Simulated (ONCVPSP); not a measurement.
# An ONCV potential for nickel, from input to tests

Task: generate the file, and judge it by its errors in other configurations, its logarithmic derivatives, its ghosts and its cutoff.

Method: ONCVPSP 4.0.1.1 (patched build), PBE, scalar-relativistic.

## 1. Settings

Typed settings, in words:

```json
{"element": "nickel (Ni, Z = 28)", "type": "optimised norm-conserving Vanderbilt (ONCV)", "frozen core": "[Ne] 3s2", "valence charge": "16", "reference configuration": "3p6 3d8 4s2", "partial waves": "4s: rc 1.75 bohr, ncon 5, nbas 10, qcut 3.5 1/bohr, 2 projectors, debl 3.3 Ha; 3p: rc 0.95 bohr, ncon 3, nbas 6, qcut 11.5 1/bohr, 2 projectors, debl 0.6 Ha; 3d: rc 1.55 bohr, ncon 4, nbas 9, qcut 8.7 1/bohr, 2 projectors, debl 2.6 Ha; f scattering state at 0.03 Ha: rc 1.70 bohr, ncon 4, nbas 8, qcut 6.7 1/bohr, 2 projectors, debl 4 Ha", "local potential": "polynomial inside 0.80 bohr (lpopt 5, dvloc0 0 Ha)", "core correction": "Teter function, fcfact 1.5, rcfact 1.8"}
```

The nodes and maxima of the atom's own shells, from an earlier all-electron run, set the scale for the radii.

All-electron outer shells of the reference configuration (PBE, scalar-relativistic, ld1.x):

```tsv
shell	level (eV)	outermost node (bohr)	outermost maximum (bohr)
3s	-111.06	0.30	0.64
3p	-71.39	0.27	0.65
3d	-8.87	–	0.63
4s	-5.64	0.92	2.24
4p	-1.22	1.00	3.17
```

## 2. Generating the potential

Input file Ni.dat:

```
# ATOM AND REFERENCE CONFIGURATION
# atsym  z   nc   nv     iexc    psfile
  Ni 28.00    4    3        4      upf
#
#   n    l    f
    1    0    2.00
    2    0    2.00
    2    1    6.00
    3    0    2.00
    3    1    6.00
    3    2    8.00
    4    0    2.00
#
# PSEUDOPOTENTIAL AND OPTIMIZATION
# lmax
    3
#
#   l,   rc,      ep,       ncon, nbas, qcut
    0    1.75    0.00    5   10    3.50
    1    0.95    0.00    3    6   11.50
    2    1.55    0.00    4    9    8.70
    3    1.70    0.03    4    8    6.70
#
# LOCAL POTENTIAL
# lloc, lpopt,  rc(5),   dvloc0
    4    5    0.80    0.00
#
# VANDERBILT-KLEINMAN-BYLANDER PROJECTORs
# l, nproj, debl
    0    2    3.30
    1    2    0.60
    2    2    2.60
    3    2    4.00
#
# MODEL CORE CHARGE
# icmod, fcfact, rcfact
    3    1.50    1.80
#
# LOG DERIVATIVE ANALYSIS
# epsh1, epsh2, depsh
   -4.00    5.00    0.02
#
# OUTPUT GRID
# rlmax, drl
    6.00    0.01
#
# TEST CONFIGURATIONS
# ncnf
    4
# nvcnf
#   n    l    f
    3
    3    1    6.00
    3    2    8.00
    4    0    1.00
#
    3
    3    1    6.00
    3    2    8.00
    4    0    0.00
#
    3
    3    1    6.00
    3    2    7.00
    4    0    0.00
#
    3
    3    1    6.00
    3    2    8.50
    4    0    1.50
#
```

On the command line:

```sh
$ oncvpsp.x < Ni.dat > Ni.out
```

What the program wrote to Ni.out (without the consistency checks and plot data):

```text
ONCVPSP  (Optimized Norm-Conservinng Vanderbilt PSeudopotential)
scalar-relativistic version 4.0.1.1, modified

#   n    l    f        energy (Ha)
    1    0    2.00    -3.0179302E+02
    2    0    2.00    -3.6081658E+01
    2    1    6.00    -3.1041524E+01
    3    0    2.00    -4.0813551E+00
    3    1    6.00    -2.6234603E+00
    3    2    8.00    -3.2611809E-01
    4    0    2.00    -2.0737762E-01

Reference configufation results
  iterations    31
  all-electron total energy (Ha)   -1.52053716D+03

Begin loop to  construct optimized pseudo wave functions
and semi-local pseudopoentials for all angular momenta

   Wellstate for l =  0  n =  6
     eigenvalue =   3.0926
     asymptotic potential =   3.5926
     half-point radius =  3.3795

Calculating optimized projector #   1

 for l=   0

    Fraction of norm inside rc  0.156301
    Optimizing pswf for qcut=   3.50 a_B^-1,  ecut=   6.13 Ha
    Residual kinetic energy error=  7.69D-04 Ha

    Energy error per electron        Cutoff
         Ha          eV             Ha
         0.01000     0.27211        3.11
         0.00100     0.02721        5.70
         0.00010     0.00272       82.25
         0.00001     0.00027       98.50

Calculating optimized projector #   2

 for l=   0

    Fraction of norm inside rc  0.116042
    Optimizing pswf for qcut=   3.50 a_B^-1,  ecut=   6.13 Ha
    Residual kinetic energy error=  6.79D-02 Ha

    Energy error per electron        Cutoff
         Ha          eV             Ha
         0.01000     0.27211       40.98
         0.00100     0.02721      113.88
         0.00010     0.00272      127.78
         0.00001     0.00027      142.69

WARNING wellstate: negative energy specified for n= 4 l=  1
WARNING scattering state with energy  0.25000000
WARNING will be used for the first projector

   Wellstate for l =  1  n =  4
     eigenvalue =   0.2500
     asymptotic potential =   0.7500
     half-point radius =  3.2148

Calculating optimized projector #   1

 for l=   1

    Fraction of norm inside rc  0.749817
    Optimizing pswf for qcut=  11.49 a_B^-1,  ecut=  65.99 Ha
    Residual kinetic energy error=  4.11D-06 Ha

    Energy error per electron        Cutoff
         Ha          eV             Ha
         0.01000     0.27211       32.39
         0.00100     0.02721       40.81
         0.00010     0.00272       47.28
         0.00001     0.00027       53.70

Calculating optimized projector #   2

 for l=   1

    Fraction of norm inside rc  0.041539
    Optimizing pswf for qcut=  11.49 a_B^-1,  ecut=  65.99 Ha
    Residual kinetic energy error=  1.29D-06 Ha

    Energy error per electron        Cutoff
         Ha          eV             Ha
         0.01000     0.27211       24.16
         0.00100     0.02721       33.74
         0.00010     0.00272       41.68
         0.00001     0.00027       47.85

   Wellstate for l =  2  n =  5
     eigenvalue =   2.2739
     asymptotic potential =   2.7739
     half-point radius =  3.3232

Calculating optimized projector #   1

 for l=   2

    Fraction of norm inside rc  0.848575
    Optimizing pswf for qcut=   8.70 a_B^-1,  ecut=  37.82 Ha
    Residual kinetic energy error=  2.84D-04 Ha

    Energy error per electron        Cutoff
         Ha          eV             Ha
         0.01000     0.27211       30.14
         0.00100     0.02721       35.01
         0.00010     0.00272       68.04
         0.00001     0.00027      133.41

Calculating optimized projector #   2

 for l=   2

    Fraction of norm inside rc  0.125764
    Optimizing pswf for qcut=   8.70 a_B^-1,  ecut=  37.82 Ha
    Residual kinetic energy error=  1.19D-03 Ha

    Energy error per electron        Cutoff
         Ha          eV             Ha
         0.01000     0.27211       31.91
         0.00100     0.02721       38.92
         0.00010     0.00272      130.67
         0.00001     0.00027      165.26

   Wellstate for l =  3  n =  4
     eigenvalue =   0.0300
     asymptotic potential =   0.5300
     half-point radius = 79.9557

   Wellstate for l =  3  n =  6
     eigenvalue =   4.0300
     asymptotic potential =   4.5300
     half-point radius =  3.5982

Calculating optimized projector #   1

 for l=   3

    Fraction of norm inside rc  0.000000
    Optimizing pswf for qcut=   6.70 a_B^-1,  ecut=  22.45 Ha
    Residual kinetic energy error=  2.82D-04 Ha

    Energy error per electron        Cutoff
         Ha          eV             Ha
         0.01000     0.27211        0.00
         0.00100     0.02721        0.07
         0.00010     0.00272      165.39

Calculating optimized projector #   2

 for l=   3

    Fraction of norm inside rc  0.177375
    Optimizing pswf for qcut=   6.70 a_B^-1,  ecut=  22.45 Ha
    Residual kinetic energy error=  3.15D-02 Ha

    Energy error per electron        Cutoff
         Ha          eV             Ha
         0.01000     0.27211       46.39
         0.00100     0.02721      112.37
         0.00010     0.00272      126.52
         0.00001     0.00027      181.16

Construct Vanderbilt / Kleinmman-Bylander projectors

B matrix Hermiticity error, ll=   0
   1   2   -1.4932E-04

  Orthonormal projector coefficients  1.7878E+01  2.9357E+00

B matrix Hermiticity error, ll=   1
   1   2    3.5983E-04

  Orthonormal projector coefficients  7.6052E+00  1.2323E+00

B matrix Hermiticity error, ll=   2
   1   2   -2.4609E-04

  Orthonormal projector coefficients -5.4708E+00 -3.6151E+00

B matrix Hermiticity error, ll=   3
   1   2   -4.1259E-08

  Orthonormal projector coefficients  8.2534E+01 -1.8966E+01

Model core correction analysis
  based on d2Exc/dn_idn_j

d2excae - all-electron derivatives

   -3.883720D-02   -2.894607D-02   -2.235711D-03
   -2.894630D-02   -2.657990D-02   -6.554948D-03
   -2.235406D-03   -6.553522D-03   -3.205955D-02

d2excps - pseudofunction derivatives with no core correction

   -4.773275D-02   -3.110423D-02   -1.786307D-03
   -3.110452D-02   -3.009713D-02   -6.622829D-03
   -1.785982D-03   -6.621352D-03   -3.215415D-02

rms 2nd derivative error    3.353926E-03

rmatch, rhocmatch    0.4134   37.7834

Teter function model core charge with specified parameters

d2excps - pseudofunction derivatives with core correction

   -4.152254D-02   -2.941993D-02   -1.768302D-03
   -2.941997D-02   -2.954455D-02   -6.621896D-03
   -1.767973D-03   -6.620420D-03   -3.215393D-02

rms 2nd derivative error    1.370484E-03

Pseudoatom total energy -121.834450

Diagnostic tests using Vanderbilt-Kleinman-Bylander pseudopotentials
  1 or more projectors used as specified by nproj input data

   l    rcore       rmatch      e in        delta e   norm test  slope test

   0   1.7584536   1.8118441  -0.2073776   0.0000002   1.0000233   1.0000179
   0   1.7584536   1.8118441   3.0926224   0.0000010   1.0002596   1.0002596

   1   0.9552936   0.9842984  -2.6234603  -0.0000154   1.0001958   1.0002457
   1   0.9552936   0.9842984   0.2500000   0.0000376   1.0004437   1.0004437

   2   1.5508626   1.5979501  -0.3261181  -0.0000035   1.0001137   1.0001220
   2   1.5508626   1.5979501   2.2738819   0.0000494   1.0001588   1.0001588

   3   1.7066364   1.7584536   0.0300000   0.0000149   1.0000116   1.0000116
   3   1.7066364   1.7584536   4.0300000   0.0000253   1.0000897   1.0000897

 Testing for bound ghosts
   n   l    E NL Schr. Eq   E Basis Diag.   E Cutoff

       0                       -3.203573    143.79  WARNING - GHOST(-)
   1   0       -0.207377       -0.181862    143.79

   2   1       -2.623476       -2.622672    169.47

   3   2       -0.326122       -0.324993    184.46

 Testing for highly-localized positive-energy ghosts
       l    <radius>/rc     E Basis Diag.   E Cutoff

       3        0.392480       32.105380    131.65  WARNING - GHOST(+)

       3        0.589979      156.214176    131.65  WARNING - GHOST(+)

Test configuration 0

   n   l     f        eae           eps        diff
   1   0  2.0000 -301.79302479
   2   0  2.0000  -36.08165790
   2   1  6.0000  -31.04152425
   3   0  2.0000   -4.08135507
   3   1  6.0000   -2.62346029   -2.62347567   -1.54D-05
   3   2  8.0000   -0.32611809   -0.32612156   -3.47D-06
   4   0  2.0000   -0.20737762   -0.20737743    1.93D-07

    Total energies and differences
      AE_ref= -1.52053716D+03  AE_tst= -1.52053716D+03  dif=  0.00D+00
      PS_ref= -1.21834450D+02  PS_tst= -1.21834450D+02  dif= -1.19D-12
      PSP excitation error=  1.19D-12

Test configuration 1

   n   l     f        eae           eps        diff
   1   0  2.0000 -302.12970706
   2   0  2.0000  -36.41105929
   2   1  6.0000  -31.37153017
   3   0  2.0000   -4.41610021
   3   1  6.0000   -2.95872329   -2.95622291    2.50D-03
   3   2  8.0000   -0.65871516   -0.65866149    5.37D-05
   4   0  1.0000   -0.48450941   -0.48459431   -8.49D-05

    Total energies and differences
      AE_ref= -1.52053716D+03  AE_tst= -1.52019455D+03  dif=  3.43D-01
      PS_ref= -1.21834450D+02  PS_tst= -1.21491769D+02  dif=  3.43D-01
      PSP excitation error= -7.04D-05

Test configuration 2

   n   l     f        eae           eps        diff
   1   0  2.0000 -302.52322818
   2   0  2.0000  -36.79354193
   2   1  6.0000  -31.75492161
   3   0  2.0000   -4.80484065
   3   1  6.0000   -3.34774717   -3.34139871    6.35D-03
   3   2  8.0000   -1.04241554   -1.04210870    3.07D-04

    Total energies and differences
      AE_ref= -1.52053716D+03  AE_tst= -1.51955692D+03  dif=  9.80D-01
      PS_ref= -1.21834450D+02  PS_tst= -1.20853940D+02  dif=  9.81D-01
      PSP excitation error= -2.69D-04

Test configuration 3

   n   l     f        eae           eps        diff
   1   0  2.0000 -303.27509033
   2   0  2.0000  -37.56643301
   2   1  6.0000  -32.52586860
   3   0  2.0000   -5.53382286
   3   1  6.0000   -4.06840434   -4.05910370    9.30D-03
   3   2  7.0000   -1.72953876   -1.71792149    1.16D-02

    Total energies and differences
      AE_ref= -1.52053716D+03  AE_tst= -1.51818005D+03  dif=  2.36D+00
      PS_ref= -1.21834450D+02  PS_tst= -1.19481832D+02  dif=  2.35D+00
      PSP excitation error=  4.50D-03

Test configuration 4

   n   l     f        eae           eps        diff
   1   0  2.0000 -301.69375365
   2   0  2.0000  -35.97060660
   2   1  6.0000  -30.93160879
   3   0  2.0000   -3.98142585
   3   1  6.0000   -2.52622572   -2.52366135    2.56D-03
   3   2  8.5000   -0.24196908   -0.24271942   -7.50D-04
   4   0  1.5000   -0.18516032   -0.18512702    3.33D-05

    Total energies and differences
      AE_ref= -1.52053716D+03  AE_tst= -1.52058063D+03  dif= -4.35D-02
      PS_ref= -1.21834450D+02  PS_tst= -1.21878138D+02  dif= -4.37D-02
      PSP excitation error=  2.20D-04
```

It took 6.9 s on 1 thread of Neoverse-N1, shared host.

The projector energies used in the p channel were -2.623, 0.250 Ha; the program set a typed value aside.

All-electron and pseudo partial waves u(r) = r·R(r), from the program's wave files:

| r (bohr) | 3p AE | 3p PS |
| --- | --- | --- |
| 0.088 | -0.5516 | 0.0625 |
| 0.175 | -0.5460 | 0.2322 |
| 0.262 | -0.0610 | 0.4709 |
| 0.350 | 0.4828 | 0.7306 |
| 0.438 | 0.8894 | 0.9580 |
| 0.525 | 1.1226 | 1.1159 |
| 0.612 | 1.2154 | 1.1935 |
| 0.700 | 1.2085 | 1.1943 |
| 0.788 | 1.1397 | 1.1349 |
| 0.875 | 1.0394 | 1.0387 |
| 0.962 | 0.9258 | 0.9256 |
| 1.050 | 0.8095 | 0.8094 |
| 1.138 | 0.6990 | 0.6988 |
| 1.225 | 0.5989 | 0.5988 |
| 1.312 | 0.5094 | 0.5093 |
| 1.400 | 0.4301 | 0.4300 |
| 1.487 | 0.3622 | 0.3622 |
| 1.575 | 0.3033 | 0.3033 |
| 1.662 | 0.2538 | 0.2538 |
| 1.750 | 0.2114 | 0.2114 |
| 1.838 | 0.1757 | 0.1757 |
| 1.925 | 0.1462 | 0.1461 |
| 2.012 | 0.1214 | 0.1214 |
| 2.100 | 0.1005 | 0.1005 |
| 2.188 | 0.0831 | 0.0831 |
| 2.275 | 0.0688 | 0.0688 |

Densities times 4π (e/bohr³); a dash where the program caps the true core:

| r (bohr) | pseudo valence | true core | model core |
| --- | --- | --- | --- |
| 0.088 | 3.076 | – | 54.22 |
| 0.262 | 21.78 | – | 38.12 |
| 0.438 | 39.32 | 28.61 | 18.2 |
| 0.612 | 40.58 | 9.94 | 5.626 |
| 0.788 | 28.59 | 4.535 | 0.9404 |
| 0.962 | 15.19 | 1.782 | 0.05503 |
| 1.138 | 6.783 | 0.6319 | 0.0001657 |
| 1.312 | 3.084 | 0.2169 | 0.00079 |
| 1.487 | 1.646 | 0.07266 | 1.061e-06 |
| 1.662 | 0.9962 | 0.0241 | 4.961e-05 |
| 1.838 | 0.65 | 0.00792 | 6.628e-07 |
| 2.012 | 0.4519 | 0.002641 | 5.7e-06 |
| 2.188 | 0.3259 | 0.0008722 | 3.398e-07 |

## 3. The configuration tests of the same run

Excitation and ionisation energies from 3p6 3d8 4s2, with the error of the potential.

```csv
valence configuration,charge,ΔE all-electron (eV),error AE − PS (meV)
3p6 3d8 4s1,+1,9.323,-1.9
3p6 3d8 4s0,+2,26.674,-7.3
3p6 3d7 4s0,+3,64.140,+122
3p6 3d8.5 4s1.5,0,-1.183,+6.0
```

## 4. Scattering by logarithmic derivatives

Taken from the files of the generation run. The phase is arctan(r·R′/R) of the radial function R, unwrapped, with energies in Ha. A pole is an energy at which the radial function vanishes at the test radius. The pseudo phase is shifted by a multiple of π to meet the all-electron one at the reference energy. Levels narrower than the energy grid can be missing from the poles. The last column is the largest difference on the grid between −0.5 and +0.5 Ha.

```tsv
channel	radius (bohr)	reference (Ha)	poles AE	poles PS	window around the reference with phases within 0.05 rad (Ha)	largest difference near zero (rad)
s	1.78	-0.21	3.16	-3.19, 3.15	above -3.1	0.001
p	0.97	-2.62	0.44	0.44	the whole range	0.000
d	1.57	-0.33	0.10	0.10	the whole range	0.000
f	1.73	0.03	none	none	the whole range	0.000
```

Phases (rad) along the scan:

| E (Ha) | s AE | s PS | p AE | p PS |
| --- | --- | --- | --- | --- |
| -3.98 | 1.483 | 4.425 | -0.598 | -0.598 |
| -3.50 | 1.322 | 4.369 | -0.866 | -0.866 |
| -3.02 | 1.268 | 1.302 | -1.059 | -1.059 |
| -2.54 | 1.212 | 1.211 | -1.197 | -1.197 |
| -2.06 | 1.138 | 1.134 | -1.298 | -1.298 |
| -1.58 | 1.024 | 1.020 | -1.375 | -1.375 |
| -1.10 | 0.822 | 0.819 | -1.435 | -1.435 |
| -0.62 | 0.410 | 0.408 | -1.485 | -1.485 |
| -0.14 | -0.308 | -0.308 | -1.527 | -1.527 |
| 0.34 | -0.891 | -0.892 | -1.564 | -1.564 |
| 0.82 | -1.179 | -1.181 | -1.597 | -1.597 |
| 1.30 | -1.330 | -1.332 | -1.627 | -1.627 |
| 1.78 | -1.422 | -1.423 | -1.656 | -1.656 |
| 2.26 | -1.486 | -1.486 | -1.684 | -1.684 |
| 2.74 | -1.535 | -1.535 | -1.712 | -1.712 |
| 3.22 | -1.576 | -1.576 | -1.740 | -1.740 |
| 3.70 | -1.614 | -1.615 | -1.770 | -1.770 |
| 4.18 | -1.653 | -1.657 | -1.801 | -1.802 |
| 4.66 | -1.696 | -1.711 | -1.836 | -1.837 |

## 5. Convergence and ghost test

Read off the output, the cutoffs (Ha) at which the residual kinetic energy of the hardest occupied pseudo-wave falls to 1 and 0.1 mHa per electron: 41 Ha and 82 Ha.

The program's own ghost test: GHOST(-) flagged for s at -87.2 eV; GHOST(+) flagged for f at 873.6 eV, f at 4250.8 eV.

Cutoff (Ha) at which the first wave of each channel reaches a given error (Ha per electron):

| error | s | p | d | f |
| --- | --- | --- | --- | --- |
| 1.0e-02 | 3.1 | 32.4 | 30.1 | 0.0 |
| 3.2e-03 | 4.2 | 36.4 | 32.8 | 0.0 |
| 1.0e-03 | 5.7 | 40.8 | 35.0 | 0.1 |
| 3.2e-04 | 35.0 | 44.2 | 38.5 | 8.0 |
| 1.0e-04 | 82.3 | 47.3 | 68.0 | 165.4 |

## 6. Outcome

| quantity | value |
| --- | --- |
| cutoffs for 1 and 0.1 mHa per electron, occupied waves | 41 Ha and 82 Ha |
| bound ghosts | s at -87.17 eV |
| GHOST(+) flags | f at 874 eV (1 near or above the test basis's cutoff) |
| largest test error (AE − PS) | +122 meV, for 3p6 3d7 4s0 |
| largest phase difference near zero energy, channels read | 0.001 rad |
| rms error of d²Exc/dn², without and with the model core | 3.35 and 1.37 mHa |
| projector energies reset by the program | p: -2.623, 0.250 Ha |

It has a bound ghost (s), a state that the atom doesn't have, and that rules the file out. By total energies transferability is fair for so large an energy: the largest error is 122 meV on 64.1 eV, for 3p6 3d7 4s0. That test lies far up in energy; among those under 40 eV, nearer to bonding, the largest error is 7.3 meV. By its cutoff, 41 Ha for the looser tolerance, it is hard. At the looser tolerance the 3p wave is the slowest; 3d needs 35 Ha. Near zero energy the phases of the channels with partial waves agree within 0.001 rad. The pseudo curves have a pole with no partner nearby in the atom's: s at -3.19 Ha. The program also flags highly localised states, GHOST(+) (f). All of this concerns the isolated atom, not yet a solid.
